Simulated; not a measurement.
# CsI: response to a displaced atom

Aim: deform CsI (atom 2 (I) moved by (0.046, 0.046, 0.046) Å) and compute stress, forces and field gradients with LAPW, PAW and all-electron datasets made for the crystal.

Computed with an electronic-structure code (DFT PBE, scalar-relativistic, unless a step's input says otherwise).

1 further run of the same task is left out (set aside as unsound or not needed).

### 1 The structure to begin with

The structure is cubic, space group Fm-3m (No. 225). The conventional cell has a = 7.854 Å, b = 7.854 Å, c = 7.854 Å, α = 90.00°, β = 90.00°, γ = 90.00°. Around Cs (site symmetry m-3m) lie 6 I at 3.93 Å. Around I (site symmetry m-3m) lie 6 Cs at 3.93 Å.

Coordinates:

```cif
data_structure
_symmetry_space_group_name_H-M 'Fm-3m'
_symmetry_Int_Tables_number 225
_cell_length_a 7.8542
_cell_length_b 7.8542
_cell_length_c 7.8542
_cell_angle_alpha 90.000
_cell_angle_beta 90.000
_cell_angle_gamma 90.000
_cell_volume 484.51
loop_
_atom_site_label
_atom_site_type_symbol
_atom_site_symmetry_multiplicity
_atom_site_Wyckoff_symbol
_atom_site_fract_x
_atom_site_fract_y
_atom_site_fract_z
_atom_site_occupancy
Cs1 Cs 4 a 0.00000 0.00000 0.00000 1
I1 I 4 b 0.50000 0.00000 0.00000 1
```

The file gives the conventional cell by its symmetry; the runs use the cell typed in the input.

Atoms are numbered in the order of the input: Cs1, I2.

### 2 The deformed structure

Space group Fm-3m before, R3m after.

### 3 All-electron LAPW

The input, input.yaml:

```yaml
crystal:
  lattice:
    - [0.0, 3.9271011332, 3.9271011332]
    - [3.9271011332, 0.0, 3.9271011332]
    - [3.9271011332, 3.9271011332, 0.0]
  atoms:
    - { symbol: Cs, position: [0.0, 0.0, 0.0] }
    - { symbol: I, position: [0.5058806736, 0.5058806736, 0.5058806736] }
kpoints:
  mp_grid: { grid: [9, 9, 9] }
scf:
  occupations: { method: fermi_dirac, width: 0.05 }
hamiltonian:
  xc: pbe
  pseudopotentials: { kind: all_electron, lapw: { basis_error: 0.00025 } }
output:
  forces: true
  stress: true
  eigenvalues: true
```

Run with:

```bash
$ dft run input.yaml --threads 1 --pin off --max-ram 2048MiB --backend cpu --events-out ev --progress --plain --runs-dir out
```

The log of the run:

```text
LAPW: plane waves up to 5.417 Å⁻¹, error target 2.5e-4 eV per atom; small_component_spin mean_spin; I in spheres of 1.941 Å, 25 of its electrons in bands, Dirac shells []; Cs in spheres of 1.941 Å, 25 of its electrons in bands, Dirac shells []
Engine: dft
Pseudopotentials: kind: all_electron
Pseudopotential: Cs, LAPW, valence charge 25, Koelling and Harmon's equation, gaussian nucleus
Pseudopotential: I, LAPW, valence charge 25, Koelling and Harmon's equation, gaussian nucleus
Functional definition: PBE
  parameter kappa = 0.804
  parameter beta = 0.06672455060314922
  exchange = pbe_x(kappa = kappa, mu = beta*pi^2/3)
  correlation = pbe_c(beta = beta)
Crystal: 2 atoms, lattice volume = 121.128 Å³
Basis set: ecut = 111.81586908237918 eV, 331 PW (Γ), exchange–correlation at level 2
Bands: 30, of which v1, the nominal top of the filled ones, is band 25 counted from 1 (24 counted from 0)
Symmetry: 6 space group operations
Space group: R3m (ITA 160), of the structure as read, at distance tolerance 4.9e-5 Å
k-points: 85 of 729 (time reversal used)
Non-local potential: Cs, projectors of the file, none
Non-local potential: I, projectors of the file, none
Initial density: superposition of atomic densities (chi_scale 0.1, normalization cell, long waves kept (reshape's long-wave potential 0.00 eV rms))
Initial wavefunctions: plane waves of lowest kinetic energy (no species holds an atomic orbital)
Functional: x = pbe(κ = 0.804, μ = 0.2195149727645171), c = pbe(β = 0.06672455060314922)
iter 1 solved again at ethr=7.20e-4 eV; its pass at ethr=1.00e-1 eV (dr2=3.60e-1 eV) is discarded
SCF iter   1: F=—  HF=-405530.719454 eV  |F-HF|=—  |Δ(HF+E_count)|=         —  Δρ=9.05e-3  dr2=3.60e-1  ethr=7.20e-4  ⟨swp⟩=2.8  Hψ=15289  notcnv=0
preconditioner: auto → Resta (q_TF=auto, 2.354 Å⁻¹)  ε∞=2.3  [insulator: Δε(μ)=4.263 eV  Ē_g=11.071 eV  σ=0.050 eV  W_gap=1.00  n_scr=26 (ndim 8)  ℏωp=12.6 eV  f_vac=0.291  D(μ)=0.00/eV (n_scr^D=0)  ε∞_Penn≈2.3]
SCF iter   2: F=—  HF=-405530.551413 eV  |F-HF|=—  |Δ(HF+E_count)|=   1.68e-1  Δρ=4.56e-3  dr2=9.60e-2  ethr=7.20e-4  ⟨swp⟩=2.1  Hψ=8678  notcnv=0
SCF iter   3: F=—  HF=-405530.562194 eV  |F-HF|=—  |Δ(HF+E_count)|=   1.08e-2  Δρ=2.37e-3  dr2=2.68e-2  ethr=1.92e-4  ⟨swp⟩=2.0  Hψ=8576  notcnv=0  defer=1
iter 4 solved again at ethr=1.60e-6 eV; its pass at ethr=5.36e-5 eV (dr2=8.00e-4 eV) is discarded
SCF iter   4: F=—  HF=-405530.576421 eV  |F-HF|=—  |Δ(HF+E_count)|=         —  Δρ=4.66e-4  dr2=8.02e-4  ethr=1.60e-6  ⟨swp⟩=2.0  Hψ=13890  notcnv=0
the basis was enlarged: its passes take 200.3 KiB over the memory plan, 1 of 1 planned eigensolver slots
SCF iter   5: F=—  HF=-405530.577879 eV  |F-HF|=—  |Δ(HF+E_count)|=   1.46e-3  Δρ=1.09e-4  dr2=2.15e-5  ethr=1.60e-6  ⟨swp⟩=3.0  Hψ=9005  notcnv=0
SCF iter   6: F=—  HF=-405530.578020 eV  |F-HF|=—  |Δ(HF+E_count)|=   1.40e-4  Δρ=2.91e-5  dr2=2.34e-6  ethr=4.30e-8  ⟨swp⟩=3.0  Hψ=8810  notcnv=0
SCF iter   7: F=—  HF=-405530.578035 eV  |F-HF|=—  |Δ(HF+E_count)|=   1.55e-5  Δρ=1.12e-5  dr2=4.45e-7  ethr=4.68e-9  ⟨swp⟩=3.0  Hψ=8786  notcnv=0
SCF iter   8: F=-405530.578037 eV  HF=-405530.578037 eV  |F-HF|=1.06e-7  |Δ(HF+E_count)|=   1.97e-6  Δρ=3.20e-6  dr2=3.28e-8  ethr=8.90e-10  ⟨swp⟩=3.0  Hψ=8778  notcnv=0
SCF 1 converged in 8 iterations: F = -405530.578037 eV  dr2 = 3.28e-8
SCF converged after 8 iterations
Free energy (F): -405530.578037 eV
Harris-Foulkes:  -405530.578037 eV  (|F-HF|=1.06e-7)
Internal energy: -405530.578037 eV  (E = F + TS)
E sigma→0 (E₀):  -405530.578037 eV
Fermi energy:    5.276486 eV
--- Per-component energies (eV) ---
  E_band       = -3028.331974
  E_kinetic    = 430197.360981
  E_xc         = -10182.334862
  E_electrostatic = -825545.604156  (all electrons and nuclei)
  E_smearing   = -0.000000  (= −TS)
  E_closure    = 0.000000  (closes the sum)
  E_atoms      = -405525.091687  (free atoms, spherical and without spin; not in F)
  Σ components = -405530.578037   (vs F -405530.578037, Δ=0.00e0)
  Basis errors (estimates in eV, not in F): energy 1.2e-4 per atom: plane waves 1.1e-4 (5.6e-5 summed), levels above the bands 3.8e-39, relativity 7.1e-9, radial functions 1.1e-5, core shells 3.2e-7; eigenvalues (radial functions only) 7.7e-7; not estimated: angular momenta, meshes, grids; target (lapw.basis_error) 2.5e-4; muffin-tin radii I 1.941 Å, Cs 1.941 Å
--- Forces (eV/Å), atoms counted from 1 ---
  atom   1  Cs     0.03215129     0.03215129     0.03215129
  atom   2  I     -0.03214492    -0.03214492    -0.03214492
  max |Σ_I F_I| component: 6.37e-6 eV/Å
--- Stress (GPa, compression-positive) ---
        0.019376      -0.003419      -0.003419
       -0.003419       0.019376      -0.003419
       -0.003419      -0.003419       0.019376
  P = ⅓ Tr σ = 0.0194 GPa (0.194 kbar)
--- Band table (eV; the first three rows and the last of 85) ---
  k-point 0: bands = ["-169.5181", "-150.6768", "-150.6767", "-150.6767", "-116.5091", "-116.5091", "-116.5091", "-64.2009", "-64.2009", "-64.2009", "-64.1993", "-64.1993", "-39.3038", "-39.3038", "-39.3022", "-39.3022", "-39.3021", "-16.7438", "-6.9401", "-3.5418", "-3.5418", "-3.5411", "3.2317", "3.2317", "3.2318", "7.1034", "8.9111", "8.9111", "8.9182", "9.4560"]
  k-point 1: bands = ["-169.5181", "-150.6768", "-150.6767", "-150.6767", "-116.5091", "-116.5091", "-116.5091", "-64.2009", "-64.2009", "-64.2009", "-64.1993", "-64.1993", "-39.3038", "-39.3038", "-39.3022", "-39.3022", "-39.3021", "-16.7431", "-6.9443", "-3.5430", "-3.5422", "-3.5359", "3.1219", "3.1927", "3.1936", "7.3445", "8.8815", "9.0208", "9.0269", "9.6182"]
  k-point 2: bands = ["-169.5181", "-150.6768", "-150.6767", "-150.6767", "-116.5091", "-116.5091", "-116.5091", "-64.2009", "-64.2009", "-64.2009", "-64.1993", "-64.1993", "-39.3038", "-39.3038", "-39.3022", "-39.3022", "-39.3021", "-16.7411", "-6.9548", "-3.5440", "-3.5433", "-3.5250", "2.8802", "3.0982", "3.0993", "7.9500", "8.9008", "9.3416", "9.3461", "10.0725"]
  k-point 84: bands = ["-169.5181", "-150.6768", "-150.6767", "-150.6767", "-116.5091", "-116.5091", "-116.5091", "-64.2009", "-64.2009", "-64.2009", "-64.1993", "-64.1993", "-39.3038", "-39.3038", "-39.3021", "-39.3021", "-39.3021", "-16.7369", "-6.9681", "-3.5646", "-3.5488", "-3.5158", "2.5463", "2.9319", "2.9447", "9.0447", "9.4594", "10.4592", "10.4709", "11.0251"]
```

It took 31 s on 1 thread of Arm Neoverse V2, shared host.

This run gives: pressure 0.02 GPa; gap on the k mesh 3.87 eV (an odd mesh misses the zone boundary); largest force 0.056 eV/Å.

### 4 PAW with frozen cores

input.yaml, as its differences from that of step 3:

```diff
@@ -14,3 +14,3 @@
   xc: pbe
-  pseudopotentials: { kind: all_electron, lapw: { basis_error: 0.00025 } }
+  pseudopotentials: { kind: paw }
 output:
@@ -19 +19,2 @@
   eigenvalues: true
+  efg: { contact_densities: true }
```

Run with:

```bash
$ dft run input.yaml --threads 1 --pin off --max-ram 2048MiB --backend cpu --events-out ev --progress --plain --runs-dir out
```

The log of the run:

```text
I, Cs: output.efg is read without spin–orbit coupling, which moves field gradients at and beside such atoms by some per cent and up to a factor of two; PAW files take it under magnetization.noncollinear and magnetization.spin_orbit
[... 1 set-up line as earlier in the session ...]
Pseudopotentials: kind: paw
Pseudopotential: Cs, paw, valence charge 9, recommended cutoff 420 eV (normal)
Pseudopotential: I, paw, valence charge 17, recommended cutoff 420 eV (normal)
[... 5 set-up lines as earlier in the session ...]
Crystal: 2 atoms, lattice volume = 121.128 Å³
Basis set: ecut = 420 eV, 2421 PW (Γ), exchange–correlation on 80×80×80 points (8 copies of the dense FFT grid, shifted against one another)
Bands: 17, of which v1, the nominal top of the filled ones, is band 13 counted from 1 (12 counted from 0)
[... 2 set-up lines as earlier in the session ...]
k-points: 85 of 729 (time reversal used)
Non-local potential: Cs, projectors of the file, l = 0: 3, l = 1: 2, l = 2: 2, l = 3: 2
Non-local potential: I, projectors of the file, l = 0: 2, l = 1: 2, l = 2: 2, l = 3: 2
PAW form: soft (Blöchl's): semilocal exchange-correlation on the pseudo side does not see the compensation charge
PAW one-centre angular grid: Cs, 194 points (default); XC on 64 Gauss nodes
PAW one-centre angular grid: I, 590 points (default); XC on 64 Gauss nodes
Initial density: superposition of atomic densities (neutral atoms: chi_scale 0, normalization atom), corrected by the library's trained network
Initial wavefunctions: pseudopotential atomic-orbital guess
[... 1 set-up line as earlier in the session ...]
SCF iter   1: F=—  HF=-13186.813717 eV  |F-HF|=—  |Δ(HF+E_count)|=         —  Δρ=2.77e-4  dr2=1.11e-4  ethr=1.77e-3  ⟨swp⟩=8.2  Hψ=8598  notcnv=0
preconditioner: auto → none  [insulator: Δε(μ)=3.879 eV  Ē_g=10.724 eV  σ=0.050 eV  W_gap=1.00  n_scr=14 (ndim 8)  ℏωp=12.6 eV  f_vac=0.199  D(μ)=0.00/eV (n_scr^D=0)  ε∞_Penn≈2.4]
SCF iter   2: F=—  HF=-13186.814687 eV  |F-HF|=—  |Δ(HF+E_count)|=   9.69e-4  Δρ=1.78e-4  dr2=8.55e-5  ethr=4.25e-7  ⟨swp⟩=3.1  Hψ=3879  notcnv=0
SCF iter   3: F=—  HF=-13186.814773 eV  |F-HF|=—  |Δ(HF+E_count)|=   8.59e-5  Δρ=9.55e-5  dr2=1.30e-5  ethr=3.29e-7  ⟨swp⟩=2.1  Hψ=2190  notcnv=0
SCF iter   4: F=—  HF=-13186.814790 eV  |F-HF|=—  |Δ(HF+E_count)|=   1.71e-5  Δρ=2.82e-5  dr2=2.68e-6  ethr=5.01e-8  ⟨swp⟩=2.6  Hψ=2314  notcnv=0
SCF iter   5: F=—  HF=-13186.814789 eV  |F-HF|=—  |Δ(HF+E_count)|=   7.07e-7  Δρ=9.02e-6  dr2=2.85e-7  ethr=1.03e-8  ⟨swp⟩=2.0  Hψ=1740  notcnv=0
SCF iter   6: F=-13186.814789 eV  HF=-13186.814789 eV  |F-HF|=1.67e-8  |Δ(HF+E_count)|=   9.17e-8  Δρ=2.95e-6  dr2=2.44e-8  ethr=3.85e-10  ⟨swp⟩=7.1  Hψ=6957  notcnv=0
SCF 1 converged in 6 iterations: F = -13186.814789 eV  dr2 = 2.44e-8
SCF converged after 6 iterations
Free energy (F): -13186.814789 eV
Harris-Foulkes:  -13186.814789 eV  (|F-HF|=1.67e-8)
Internal energy: -13186.814789 eV  (E = F + TS)
E sigma→0 (E₀):  -13186.814789 eV
Fermi energy:    3.710065 eV
--- Per-component energies (eV) ---
  E_band       = -484.901643
  E_kinetic    = 331.066741
  E_local      = -2760.032460  (includes V_loc(G=0)·N_el)
  E_nonlocal   = -60.037848
  E_hartree    = 1349.102707
  E_xc         = -302.608084
  E_vxc        = -255.295326  (∫ρ·V_xc dr)
  E_paw        = -9883.811471  (= ΣΔE_a)
  E_vpaw       = -438.800611  (= ΣTr[D̂ρ^β])
  E_aug_tail   = -0.000008  (compensation charges beyond the density's cutoff)
  E_ewald      = -1860.494367
  E_smearing   = -0.000000  (= −TS)
  E_closure    = -0.000000  (closes the sum)
  Σ components = -13186.814789   (vs F -13186.814789, Δ=0.00e0)
--- Forces (eV/Å), atoms counted from 1 ---
  atom   1  Cs     0.03215696     0.03215696     0.03215696
  atom   2  I     -0.03207135    -0.03207135    -0.03207135
  max |Σ_I F_I| component: 8.56e-5 eV/Å
--- Stress (GPa, compression-positive) ---
        0.018359      -0.003428      -0.003428
       -0.003428       0.018359      -0.003428
       -0.003428      -0.003428       0.018359
  P = ⅓ Tr σ = 0.0184 GPa (0.184 kbar)
--- PAW observables at the nuclei: V_zz in 10²¹ V/m², potentials from the cell's mean, atoms counted from 1 ---
  atom   1  Cs V_zz =    +0.049660   η = 0.0000   by run symmetry: allowed
            electrostatic potential = -9371.018745 V   contact ρ = 1900603.497124 e/Å³
  atom   2  I  V_zz =    +0.004713   η = 0.0000   by run symmetry: allowed
            electrostatic potential = -8884.917653 V   contact ρ = 1603914.700898 e/Å³
--- Band table (eV; the first three rows and the last of 85) ---
  k-point 0: bands = ["-40.8700", "-40.8700", "-40.8684", "-40.8684", "-40.8684", "-18.3097", "-8.5051", "-5.1082", "-5.1082", "-5.1075", "1.6649", "1.6649", "1.6650", "5.5374", "7.3446", "7.3446", "7.3516"]
  k-point 1: bands = ["-40.8700", "-40.8700", "-40.8684", "-40.8684", "-40.8684", "-18.3089", "-8.5093", "-5.1094", "-5.1086", "-5.1023", "1.5551", "1.6259", "1.6267", "5.7785", "7.3150", "7.4543", "7.4603"]
  k-point 2: bands = ["-40.8700", "-40.8700", "-40.8684", "-40.8684", "-40.8684", "-18.3069", "-8.5198", "-5.1104", "-5.1097", "-5.0914", "1.3134", "1.5313", "1.5324", "6.3839", "7.3344", "7.7751", "7.7795"]
  k-point 84: bands = ["-40.8700", "-40.8700", "-40.8684", "-40.8684", "-40.8684", "-18.3027", "-8.5331", "-5.1310", "-5.1152", "-5.0821", "0.9795", "1.3650", "1.3779", "7.4783", "7.8932", "8.8926", "8.9043"]
```

Wall time 14 s (1 thread of Arm Neoverse V2, shared host).

In short: pressure 0.02 GPa; gap on the k mesh 3.87 eV (an odd mesh misses the zone boundary); largest force 0.056 eV/Å; Vzz Cs1 0.05 (η = 0.00), I2 0.00 (η = 0.00) (10²¹ V/m²).

[end of part 1 of 2]
